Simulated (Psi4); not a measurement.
# AlNH3OF (SMILES [NH2][Al]([OH])[F]): M06-L/cc-pVDZ

Aim: the energy change on altering one bond length of AlNH3OF at M06-L/cc-pVDZ, from 2 runs. 

The results are computed with Psi4 1.11.

## 1. Starting point

AlNH3OF: 7 atoms, total charge 0, spin state singlet. As SMILES, `[NH2][Al]([OH])[F]`. Geometry: relaxed at PBE0-D4/def2-TZVP. This is one conformer, not always the lowest.

Bond lengths: N1–Al2 1.755 Å, Al2–O3 1.685 Å, Al2–F4 1.644 Å, N1–H5 1.006 Å, N1–H6 1.006 Å, O3–H7 0.954 Å. Angles: N1–Al2–O3 124.9°, N1–Al2–F4 118.1°, O3–Al2–F4 117.0°, Al2–N1–H5 123.7°, Al2–N1–H6 125.7°, Al2–O3–H7 124.9°, H5–N1–H6 110.6°.

## 2. Energy and gradient at M06-L/cc-pVDZ

input.in

```
memory 2.2 GB

molecule m {
  0 1
  N     -0.569800     0.926800    -0.530800
  Al    -0.133300    -0.630000     0.151800
  O      1.368400    -1.004200     0.819000
  F     -1.265600    -1.822100     0.146500
  H     -1.473200     1.130200    -0.925100
  H      0.029600     1.732300    -0.586700
  H      2.105200    -0.401000     0.879500
  units angstrom
  symmetry c1
  no_reorient
  no_com
}

set {
  reference            rks
  puream               true
  e_convergence        1e-09
  d_convergence        1e-08
  scf_type             pk
  dft_radial_points    99
  dft_spherical_points 590
}

e, wfn = gradient('m06-l/cc-pVDZ', return_wfn=True)
oeprop(wfn, 'LOWDIN_CHARGES', 'MAYER_INDICES', 'DIPOLE')
```

Started as:

```
$ psi4 -n 1 input.in input.out
```

input.out, cut to the lines that bear on the results:

```text
[...]
  Running in c1 symmetry.
[...]
  Nuclear repulsion =  160.681135521526301
[...]
  Multiplicity = 1
[...]
  Nalpha       = 20
  Nbeta        = 20
[...]
    Number of basis functions: 75
[...]
   @RKS iter   1:  -473.64720918241960   -3.26149e-01   1.56540e-02 DIIS/ADIIS
[...]
   @RKS iter  11:  -474.18759131868188   -1.18803e-11   8.47952e-09 DIIS
[...]
    Orbital Energies [Eh]
    ---------------------
    Doubly Occupied:
       1A    -55.791278     2A    -24.457569     3A    -18.955018
       4A    -14.154063     5A     -4.124590     6A     -2.633387
       7A     -2.630143     8A     -2.628318     9A     -1.115872
      10A     -0.952331    11A     -0.801355    12A     -0.468849
      13A     -0.443227    14A     -0.402886    15A     -0.369288
      16A     -0.346477    17A     -0.335939    18A     -0.294143
      19A     -0.281963    20A     -0.228207
[...]
  @RKS Final Energy:  -474.18759131868188
   => Energetics <=
    Nuclear Repulsion Energy =            160.6811355215263006
    One-Electron Energy =                -977.4866019052185493
    Two-Electron Energy =                 388.5819928079245642
    DFT Exchange-Correlation Energy =     -45.9641177429142331
    Empirical Dispersion Energy =           0.0000000000000000
    VV10 Nonlocal Energy =                  0.0000000000000000
    Total Energy =                       -474.1875913186818821
[...]
  -Total Gradient:
     Atom            X                  Y                   Z
    ------   -----------------  -----------------  -----------------
       1       -0.000256694412     0.001897696044    -0.000730413910
       2       -0.004878751503    -0.016110934846     0.003679510318
       3       -0.011475601183     0.007144436354    -0.006541314817
       4        0.016770190818     0.017835197340     0.000017092687
       5        0.004534664117    -0.002567521009     0.002499930313
       6       -0.002147942037    -0.005165760677     0.000969893866
       7       -0.002747791357    -0.002726098510    -0.000070702201
[...]
 Multipole Moments:
 ------------------------------------------------------------------------------------
     Multipole            Electronic (a.u.)      Nuclear  (a.u.)        Total (a.u.)
 ------------------------------------------------------------------------------------
 L = 1.  Multiply by 2.5417464519 to convert [e a0] to [Debye]
 Dipole X            :         10.8651650          -10.3993518            0.4658132
 Dipole Y            :         46.0080003          -44.7362425            1.2717578
 Dipole Z            :        -10.6484128           10.3859348           -0.2624780
 Magnitude           :                                                    1.3795813
[...]
```

Run time: 65 s. Hardware: 1 thread of AMD EPYC 7R43 (Zen 3), shared host; peak memory 1.2 GiB.

## 3. The distorted shape

alfh3no.dat

```
memory 2.2 GB

molecule molecule1 {
  N     -0.230108     1.284432    -0.529210
  Al     0.206392    -0.272368     0.153390
  O      1.708092    -0.646568     0.820590
  F     -1.265600    -1.822100     0.146500
  H     -1.133508     1.487832    -0.923510
  H      0.369292     2.089932    -0.585110
  H      2.444892    -0.043368     0.881090
  units angstrom
  symmetry c1
  no_reorient
  no_com
}

set {
  basis cc-pVDZ
  puream true
  e_convergence 1e-09
  d_convergence 1e-08
  scf_type pk
  dft_radial_points 99
  dft_spherical_points 590
}

gradient('m06-l')
print_variables()
```

Started as:

```
$ psi4 -n 1 alfh3no.dat alfh3no.out
```

alfh3no.out, cut to the lines that bear on the results:

```text
[...]
  Running in c1 symmetry.
[...]
  Nuclear repulsion =  148.353462166895383
[...]
  Multiplicity = 1
[...]
  Nalpha       = 20
  Nbeta        = 20
[...]
    Number of basis functions: 75
[...]
   @RKS iter   1:  -473.58476628764038   -4.19959e-01   1.56594e-02 ADIIS/DIIS
[...]
   @RKS iter  12:  -474.13241893847800    5.68434e-13   6.35142e-09 DIIS
[...]
  @RKS Final Energy:  -474.13241893847800
   => Energetics <=
    Nuclear Repulsion Energy =            148.3534621668953832
    One-Electron Energy =                -952.8761734336870859
    Two-Electron Energy =                 376.2494037703733056
    DFT Exchange-Correlation Energy =     -45.8591114420595858
    Empirical Dispersion Energy =           0.0000000000000000
    VV10 Nonlocal Energy =                  0.0000000000000000
    Total Energy =                       -474.1324189384779970
[...]
 Multipole Moments:
 ------------------------------------------------------------------------------------
     Multipole            Electronic (a.u.)      Nuclear  (a.u.)        Total (a.u.)
 ------------------------------------------------------------------------------------
 L = 1.  Multiply by 2.5417464519 to convert [e a0] to [Debye]
 Dipole X            :         -8.5929632            9.5003184            0.9073552
 Dipole Y            :         25.5738356          -23.7856199            1.7882157
 Dipole Z            :        -10.7568974           10.4790794           -0.2778180
 Magnitude           :                                                    2.0243991
[...]
  -Total Gradient:
     Atom            X                  Y                   Z
    ------   -----------------  -----------------  -----------------
       1        0.003951236805     0.006758844007    -0.000855240303
       2        0.065819639801     0.060175380032     0.003384973979
       3       -0.005950308605     0.010314827529    -0.005628278369
       4       -0.062459203396    -0.066367578894    -0.000086806605
       5        0.005118826529    -0.002400241710     0.002653699034
       6       -0.003723022595    -0.004752576858     0.000262251457
       7       -0.003230863860    -0.003587537211     0.000051156114
[...]
```

Wall time 77 s (1 thread of AMD EPYC 7R43 (Zen 3), shared host); peak memory 1.2 GiB.

## 4. Outcome

At M06-L/cc-pVDZ:

```
                                                          quantity          value
                                         first shape: total energy  -474.18759 Eh
                                        first shape: dipole moment         3.51 D
                                          first shape: HOMO energy       -6.21 eV
                                          first shape: LUMO energy       -0.30 eV
                                        first shape: HOMO–LUMO gap        5.91 eV
                             first shape: largest force on an atom     1.259 eV/Å
                                     distorted shape: total energy  -474.13242 Eh
                                    distorted shape: dipole moment         5.15 D
                                      distorted shape: HOMO energy       -6.65 eV
                                      distorted shape: LUMO energy       -1.51 eV
                                    distorted shape: HOMO–LUMO gap        5.14 eV
                         distorted shape: largest force on an atom     4.686 eV/Å
energy change with the Al2–F4 bond stretched from 1.644 to 2.137 Å       1.501 eV
```

In words: With the Al2–F4 bond stretched from 1.644 to 2.137 Å the energy rises by 1.50 eV (145 kJ/mol). The first shape isn't relaxed at this level, so the change isn't measured from a minimum. The largest force (first shape) is 1.26 eV/Å: the shape isn't a stationary point for this species at this level.
